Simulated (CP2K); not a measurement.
**CHBrClF (bromochlorofluoromethane): r2SCAN/TZV2P-MOLOPT-SCAN-GTH (core potential)**

What is the energy change on altering one bond length of CHBrClF (bromochlorofluoromethane) at r2SCAN/TZV2P-MOLOPT-SCAN-GTH (core potential)? 

The calculation is run with CP2K 2026.2.

## (1) The structure to begin with

CHBrClF: 5 atoms, total charge 0, spin state singlet. As SMILES, `FC(Cl)Br`. Geometry: relaxed at PBE0-D4/def2-TZVP.

Bond lengths: F1–C2 1.339 Å, C2–Cl3 1.753 Å, C2–Br4 1.934 Å, C2–H5 1.087 Å. Angles: F1–C2–Cl3 109.8°, F1–C2–Br4 109.3°, Cl3–C2–Br4 111.8°, F1–C2–H5 109.9°, Cl3–C2–H5 108.8°, Br4–C2–H5 107.2°.

## (2) The energy at r2SCAN/TZV2P-MOLOPT-SCAN-GTH (core potential)

File mol.inp:

```
&GLOBAL
  PROJECT mol
  RUN_TYPE ENERGY
  PRINT_LEVEL MEDIUM
&END GLOBAL
&FORCE_EVAL
  METHOD QS
  &DFT
    BASIS_SET_FILE_NAME BASIS_MOLOPT_UZH
    POTENTIAL_FILE_NAME POTENTIAL_UZH
    CHARGE 0
    MULTIPLICITY 1
    &QS
      METHOD GPW
      EPS_DEFAULT 1.0E-10
    &END QS
    ! plane-wave cutoff in Ry
    &MGRID
      CUTOFF 550
      REL_CUTOFF 50
      NGRIDS 4
    &END MGRID
    ! no periodic images
    &POISSON
      PERIODIC NONE
      POISSON_SOLVER MULTIPOLE
    &END POISSON
    &SCF
      SCF_GUESS ATOMIC
      EPS_SCF 1.0E-06
      MAX_SCF 80
      ADDED_MOS 10
      &DIAGONALIZATION
        ALGORITHM STANDARD
      &END DIAGONALIZATION
      &MIXING
        METHOD BROYDEN_MIXING
        ALPHA 0.2
        NBUFFER 4
      &END MIXING
    &END SCF
    &XC
      &XC_FUNCTIONAL
        &MGGA_X_R2SCAN
        &END MGGA_X_R2SCAN
        &MGGA_C_R2SCAN
        &END MGGA_C_R2SCAN
      &END XC_FUNCTIONAL
    &END XC
    ! extra output
    &PRINT
      &MOMENTS
        PERIODIC F
        REFERENCE COM
        MAX_MOMENT 1
      &END MOMENTS
      &MO ON
        ENERGIES T
        OCCUPATION_NUMBERS T
        NDIGITS 6
        &EACH
          QS_SCF 0
        &END EACH
        ADD_LAST NUMERIC
      &END MO
      &HIRSHFELD OFF
      &END HIRSHFELD
    &END PRINT
  &END DFT
  ! structure
  &SUBSYS
    ! box in angstrom
    &CELL
      ABC [angstrom] 9.7 9.1 9.5
      PERIODIC NONE
    &END CELL
    &COORD
      UNIT bohr
      F     -0.8860926     0.3153953     2.4428490
      C      0.0937304     0.1961536     0.1128166
      Cl     2.6382466    -1.9243081     0.0733214
      Br    -2.5203277    -0.7766774    -2.2487741
      H      0.7687406     2.0501639    -0.4582586
    &END COORD
    &TOPOLOGY
      &CENTER_COORDINATES
      &END CENTER_COORDINATES
    &END TOPOLOGY
    &KIND F
      BASIS_SET TZV2P-MOLOPT-SCAN-GTH-q7
      POTENTIAL GTH-SCAN-q7
    &END KIND
    &KIND C
      BASIS_SET TZV2P-MOLOPT-SCAN-GTH-q4
      POTENTIAL GTH-SCAN-q4
    &END KIND
    &KIND Cl
      BASIS_SET TZV2P-MOLOPT-SCAN-GTH-q7
      POTENTIAL GTH-SCAN-q7
    &END KIND
    &KIND Br
      BASIS_SET TZV2P-MOLOPT-SCAN-GTH-q7
      POTENTIAL GTH-SCAN-q7
    &END KIND
    &KIND H
      BASIS_SET TZV2P-MOLOPT-SCAN-GTH-q1
      POTENTIAL GTH-SCAN-q1
    &END KIND
  &END SUBSYS
&END FORCE_EVAL
```

Started as:

```
OMP_NUM_THREADS=1 cp2k.psmp -i mol.inp > mol.out 2>&1
```

What it wrote (excerpt; [...] marks lines left out):

```text
CP2K| version string:                                       CP2K version 2026.2
[...]
 GLOBAL| Method name                                                        CP2K
[...]
 GLOBAL| Run type                                                         ENERGY
[...]
 DFT| Spin restricted Kohn-Sham (RKS) calculation                            RKS
 DFT| Multiplicity                                                             1
[...]
 DFT| Charge                                                                   0
[...]
 FUNCTIONAL| MGGA_X_R2SCAN:
[...]
 FUNCTIONAL| MGGA_C_R2SCAN:
[...]
 QS| Method:                                                                 GPW
[...]
 QS| Density cutoff [a.u.]:                                                275.0
[...]
 QS| Relative density cutoff [a.u.]:                                        25.0
[...]
                             - Atoms:                                          5
[...]
                             - Spherical basis functions:                    130
[...]
 Number of electrons:                                                         26
[...]
     1 NoMix/Diag. 0.20E+00    2.2     0.85688625       -59.0230908534 -5.90E+01
[...]
    25 Broy./Diag. 0.20E+00    2.3     0.00000069       -58.9366758495  6.16E-07
  *** SCF run converged in    25 steps ***
[...]
  Overlap energy of the core charge distribution:               0.00000029132197
  Self energy of the core charge distribution:               -141.81474351592615
  Core Hamiltonian energy:                                     36.72393142470760
  Hartree energy:                                              58.42314907636391
  Exchange-correlation energy:                                -12.26901312596539
  Total energy:                                               -58.93667584949805
[...]
                     Mulliken Population Analysis
 #  Atom  Element  Kind  Atomic population                           Net charge
       1     F        1          7.169603                             -0.169603
       2     C        2          3.541668                              0.458332
       3     Cl       3          7.210078                             -0.210078
       4     Br       4          7.095822                             -0.095822
       5     H        5          0.982829                              0.017171
 # Total charge                             26.000000                  0.000000
[...]
  Dipole moment [Debye]
    X=  0.5320177E+00 Y=  0.1026068E+01 Z= -0.3773287E+00  Total=      1.2158271
 ENERGY| Total FORCE_EVAL ( QS ) energy [hartree]            -58.936675849498052
[...]
```

It took 63 s on 1 thread of AMD EPYC 9R45 (Zen 5), shared host; peak memory 1.7 GiB.

## (3) The distorted shape, same level

File gas.inp:

```
&GLOBAL
   PROJECT gas
   RUN_TYPE ENERGY
   PRINT_LEVEL MEDIUM
&END GLOBAL
&FORCE_EVAL
   METHOD QS
   &DFT
      BASIS_SET_FILE_NAME BASIS_MOLOPT_UZH
      POTENTIAL_FILE_NAME POTENTIAL_UZH
      &QS
         METHOD GPW
         EPS_DEFAULT 1.0E-10
      &END QS
      &MGRID
         CUTOFF 550
         REL_CUTOFF 50
         NGRIDS 4
      &END MGRID
      &POISSON
         PERIODIC NONE
         POISSON_SOLVER MULTIPOLE
      &END POISSON
      &SCF
         SCF_GUESS ATOMIC
         EPS_SCF 1.0E-06
         MAX_SCF 80
         ADDED_MOS 5
         &DIAGONALIZATION
            ALGORITHM STANDARD
         &END DIAGONALIZATION
         &MIXING
            METHOD DIRECT_P_MIXING
            ALPHA 0.4
         &END MIXING
      &END SCF
      &XC
         &XC_FUNCTIONAL
            &MGGA_X_R2SCAN
            &END MGGA_X_R2SCAN
            &MGGA_C_R2SCAN
            &END MGGA_C_R2SCAN
         &END XC_FUNCTIONAL
      &END XC
      &PRINT
         &MOMENTS
            PERIODIC F
            REFERENCE COM
            MAX_MOMENT 1
         &END MOMENTS
         &MO ON
            ENERGIES T
            OCCUPATION_NUMBERS T
            NDIGITS 6
            &EACH
               QS_SCF 0
            &END EACH
            ADD_LAST NUMERIC
         &END MO
         &HIRSHFELD OFF
         &END HIRSHFELD
      &END PRINT
   &END DFT
   &SUBSYS
      &CELL
         ABC 9.7 9.4 9.5
         PERIODIC NONE
      &END CELL
      &COORD
         F      4.349900     4.686454     5.991350
         C      4.868400     4.623355     4.758350
         Cl     6.214900     3.501254     4.737450
         Br     3.485100     4.108555     3.508650
         H      5.332746     5.898746     4.365502
      &END COORD
      &KIND F
         BASIS_SET TZV2P-MOLOPT-SCAN-GTH-q7
         POTENTIAL GTH-SCAN-q7
      &END KIND
      &KIND C
         BASIS_SET TZV2P-MOLOPT-SCAN-GTH-q4
         POTENTIAL GTH-SCAN-q4
      &END KIND
      &KIND Cl
         BASIS_SET TZV2P-MOLOPT-SCAN-GTH-q7
         POTENTIAL GTH-SCAN-q7
      &END KIND
      &KIND Br
         BASIS_SET TZV2P-MOLOPT-SCAN-GTH-q7
         POTENTIAL GTH-SCAN-q7
      &END KIND
      &KIND H
         BASIS_SET TZV2P-MOLOPT-SCAN-GTH-q1
         POTENTIAL GTH-SCAN-q1
      &END KIND
   &END SUBSYS
&END FORCE_EVAL
```

Started as:

```
OMP_NUM_THREADS=1 cp2k.psmp gas.inp > gas.out
```

What it wrote (excerpt; [...] marks lines left out):

```text
CP2K| version string:                                       CP2K version 2026.2
[...]
 GLOBAL| Method name                                                        CP2K
[...]
 GLOBAL| Run type                                                         ENERGY
[...]
 DFT| Spin restricted Kohn-Sham (RKS) calculation                            RKS
 DFT| Multiplicity                                                             1
[...]
 DFT| Charge                                                                   0
[...]
 FUNCTIONAL| MGGA_X_R2SCAN:
[...]
 FUNCTIONAL| MGGA_C_R2SCAN:
[...]
 QS| Method:                                                                 GPW
[...]
 QS| Density cutoff [a.u.]:                                                275.0
[...]
 QS| Relative density cutoff [a.u.]:                                        25.0
[...]
                             - Atoms:                                          5
[...]
                             - Spherical basis functions:                    130
[...]
 Number of electrons:                                                         26
[...]
     1 P_Mix/Diag. 0.40E+00    2.1     0.87869609       -58.9684460164 -5.90E+01
[...]
    14 DIIS/Diag.  0.40E-06    2.3     0.00000018       -58.9000793762 -6.51E-10
  *** SCF run converged in    14 steps ***
[...]
  Overlap energy of the core charge distribution:               0.00000001138825
  Self energy of the core charge distribution:               -141.81474351592615
  Core Hamiltonian energy:                                     36.46337963099980
  Hartree energy:                                              58.62513552875068
  Exchange-correlation energy:                                -12.17385103138067
  Total energy:                                               -58.90007937616809
[...]
  Dipole moment [Debye]
    X=  0.4795624E+00 Y=  0.8638731E+00 Z= -0.3578543E+00  Total=      1.0508647
 ENERGY| Total FORCE_EVAL ( QS ) energy [hartree]            -58.900079376168087
[...]
```

Wall time 37 s (1 thread of AMD EPYC 9R45 (Zen 5), shared host); peak memory 1.2 GiB.

## (4) What came out

At r2SCAN/TZV2P-MOLOPT-SCAN-GTH (core potential):

| quantity | value |
| --- | --- |
| first shape: total energy | -58.93668 Eh |
| first shape: dipole moment | 1.22 D |
| first shape: HOMO energy | -7.54 eV |
| first shape: LUMO energy | -1.78 eV |
| first shape: HOMO–LUMO gap | 5.75 eV |
| distorted shape: total energy | -58.90008 Eh |
| distorted shape: dipole moment | 1.05 D |
| distorted shape: HOMO energy | -7.54 eV |
| distorted shape: LUMO energy | -2.04 eV |
| distorted shape: HOMO–LUMO gap | 5.50 eV |
| energy change with the C2–H5 bond stretched from 1.087 to 1.413 Å | 0.996 eV |

With the C2–H5 bond stretched from 1.087 to 1.413 Å the energy rises by 1.00 eV (23.0 kcal/mol). The first shape isn't relaxed at this level, so the change isn't measured from a minimum.
